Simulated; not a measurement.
# CH6NSb: rigid torsion scan, by script

The task is a rigid torsion scan, for CH6NSb. SMILES: [CH3][SbH][NH2].

All numbers are computed with the Python package of the program. Level of theory: Hartree-Fock/def2-SVP.

## Step 1: The structure

Bond lengths: C1–Sb2 2.097 Å, Sb2–N3 2.089 Å, C1–H4 1.060 Å, C1–H5 1.153 Å, C1–H6 1.135 Å, Sb2–H7 1.782 Å, N3–H8 1.051 Å, N3–H9 1.088 Å. Angles: C1–Sb2–N3 90.8°, C1–Sb2–H7 92.6°, N3–Sb2–H7 92.8°, Sb2–C1–H4 111.1°, Sb2–C1–H5 111.5°, Sb2–C1–H6 113.5°, H4–C1–H5 105.6°, H4–C1–H6 109.0°, H5–C1–H6 105.7°, Sb2–N3–H8 105.8°, Sb2–N3–H9 106.9°, H8–N3–H9 100.7°.

No structure file is read: the coordinates are typed or built in the script.

## Step 2: The script

The input, torsion.py:

```python
# -*- coding: utf-8 -*-
'''Rigid torsion scan of CH6NSb.'''

import warnings

import dft as az
from ase import Atoms

warnings.simplefilter('ignore', az.DeckWarning)

atoms = Atoms(['C', 'Sb', 'N', 'H', 'H', 'H', 'H', 'H', 'H'], positions=[
    [-0.83, 0.6582, -0.8497],
    [0.9024, -0.5202, -0.7717],
    [0.2976, -1.3438, 1.0499],
    [-1.6821, 0.0692, -1.0761],
    [-0.7674, 1.4483, -1.6871],
    [-1.0255, 1.2383, 0.1065],
    [1.8409, 0.7697, 0.023],
    [0.1847, -0.5321, 1.7076],
    [1.1678, -1.834, 1.4806],
])

# relax first, so that the scan starts from a minimum
first = (
    az.Crystal.molecule_from_ase(atoms).calculation()
    .basis(gaussian='def2-SVP')
    .functional('hf')
    .relax(force_tolerance=0.02, max_steps=80)
)
atoms.positions = first.run(threads=1).report['positions_ang']

start = atoms.get_dihedral(2, 1, 0, 3)
energies = {}
for turn in range(0, 121, 20):
    turned = atoms.copy()
    turned.set_dihedral(2, 1, 0, 3, start + turn, indices=[0, 3, 4, 5])
    calc = az.Crystal.molecule_from_ase(turned).calculation().basis(gaussian='def2-SVP').functional('hf')
    energies[round((start + turn) % 360)] = calc.run(threads=1).report['free_energy_ev']
floor = min(energies.values())
print('dihedral N2-Sb1-C0-H3 (deg)   E - E(min) (eV)')
for angle, e in sorted(energies.items()):
    print(f'{angle:8d} {(e - floor):14.3f}  ' + '#' * int(30 * (e - floor) / max(max(energies.values()) - floor, 1e-9)))
```

## Step 3: The calls as engine input

The engine receives this input (first run):

```yaml
crystal:
  periodic: [false, false, false]
  atoms:
    - { symbol: C, position_ang: [-0.83, 0.6582, -0.8497] }
    - { symbol: Sb, position_ang: [0.9024, -0.5202, -0.7717] }
    - { symbol: "N", position_ang: [0.2976, -1.3438, 1.0499] }
    - { symbol: H, position_ang: [-1.6821, 0.0692, -1.0761] }
    - { symbol: H, position_ang: [-0.7674, 1.4483, -1.6871] }
    - { symbol: H, position_ang: [-1.0255, 1.2383, 0.1065] }
    - { symbol: H, position_ang: [1.8409, 0.7697, 0.023] }
    - { symbol: H, position_ang: [0.1847, -0.5321, 1.7076] }
    - { symbol: H, position_ang: [1.1678, -1.834, 1.4806] }
basis:
  gaussian:
    orbitals: def2-SVP
hamiltonian:
  xc: hf
relax:
  f_tol: 0.02
  max_steps: 80
```

## Step 4: Running it

The run is started by

```
> python torsion.py
```

The log of the run:

```text
dihedral N2-Sb1-C0-H3 (deg)   E - E(min) (eV)
       8          0.029  ######################
      28          0.010  #######
      48          0.002  #
     288          0.000
     308          0.011  ########
     328          0.031  #######################
     348          0.040  ##############################
```

Wall time 21 s (1 thread of Arm Neoverse V2, shared host); peak memory 0.23 GiB.

## Step 5: The relaxation of run 0, step by step

Relaxation path:

| step | energy from step 1 (eV) | largest force component (eV/Å) |
| --- | --- | --- |
| 1 | 0.0000 | 3.5358 |
| 2 | -0.3511 | 1.4022 |
| 3 | -0.4475 | 1.0807 |
| 4 | -0.4883 | 0.3462 |
| 5 | -0.4088 | 1.1431 |
| 6 | -0.5010 | 0.1322 |
| 7 | -0.5022 | 0.0419 |
| 8 | -0.5024 | 0.0125 |

Step 1 is the start. Step 5 was tried and not accepted.

Before: Bond lengths: C1–Sb2 2.097 Å, Sb2–N3 2.089 Å, C1–H4 1.060 Å, C1–H5 1.153 Å, C1–H6 1.135 Å, Sb2–H7 1.782 Å, N3–H8 1.051 Å, N3–H9 1.088 Å. Angles: C1–Sb2–N3 90.8°, C1–Sb2–H7 92.6°, N3–Sb2–H7 92.8°, Sb2–C1–H4 111.1°, Sb2–C1–H5 111.5°, Sb2–C1–H6 113.5°, H4–C1–H5 105.6°, H4–C1–H6 109.0°, H5–C1–H6 105.7°, Sb2–N3–H8 105.8°, Sb2–N3–H9 106.9°, H8–N3–H9 100.7°.

After: Bond lengths: C1–Sb2 2.163 Å, Sb2–N3 2.037 Å, C1–H4 1.090 Å, C1–H5 1.091 Å, C1–H6 1.089 Å, Sb2–H7 1.715 Å, N3–H8 1.004 Å, N3–H9 1.004 Å. Angles: C1–Sb2–N3 94.9°, C1–Sb2–H7 94.1°, N3–Sb2–H7 99.1°, Sb2–C1–H4 108.8°, Sb2–C1–H5 110.1°, Sb2–C1–H6 110.5°, H4–C1–H5 109.1°, H4–C1–H6 109.1°, H5–C1–H6 109.2°, Sb2–N3–H8 117.1°, Sb2–N3–H9 114.9°, H8–N3–H9 109.1°.

Run 0 is this relaxation; the runs after it count from 1.

## Step 6: What each run gave

The 7 runs, in the order started:

```tsv
run	turn (°)	energy from run 1 (eV)	SCF cycles	CPU time (s)
1	0	0.0000	11	0.83
2	20	0.0108	11	0.86
3	40	0.0308	11	0.89
4	60	0.0397	11	0.9
5	80	0.0293	11	0.87
6	100	0.0102	11	0.85
7	120	0.0024	11	0.76
```

## Step 7: What came out

| quantity | value |
| --- | --- |
| runs compared | 7 |
| range of energy | 0.040 eV |
| lowest point, turn (°) | 0 |

In words: The lowest point lies at a turn of 0°, the highest 0.040 eV (3.8 kJ/mol) above it at 60°. The grid can miss the true lowest and highest points, and the rest of the molecule is held rigid. Run 0: After 6 moves the largest shift is 0.304 Å, of atom 9 (H). Notes:
- The scan is rigid and the energies are electronic, in a modest basis. With rigid groups the curve can differ much from the relaxed path, the start wasn't checked as a minimum of this torsion, and equivalent turns needn't return to the same energy.
- def2 sets replace the cores of elements past krypton by effective core potentials.
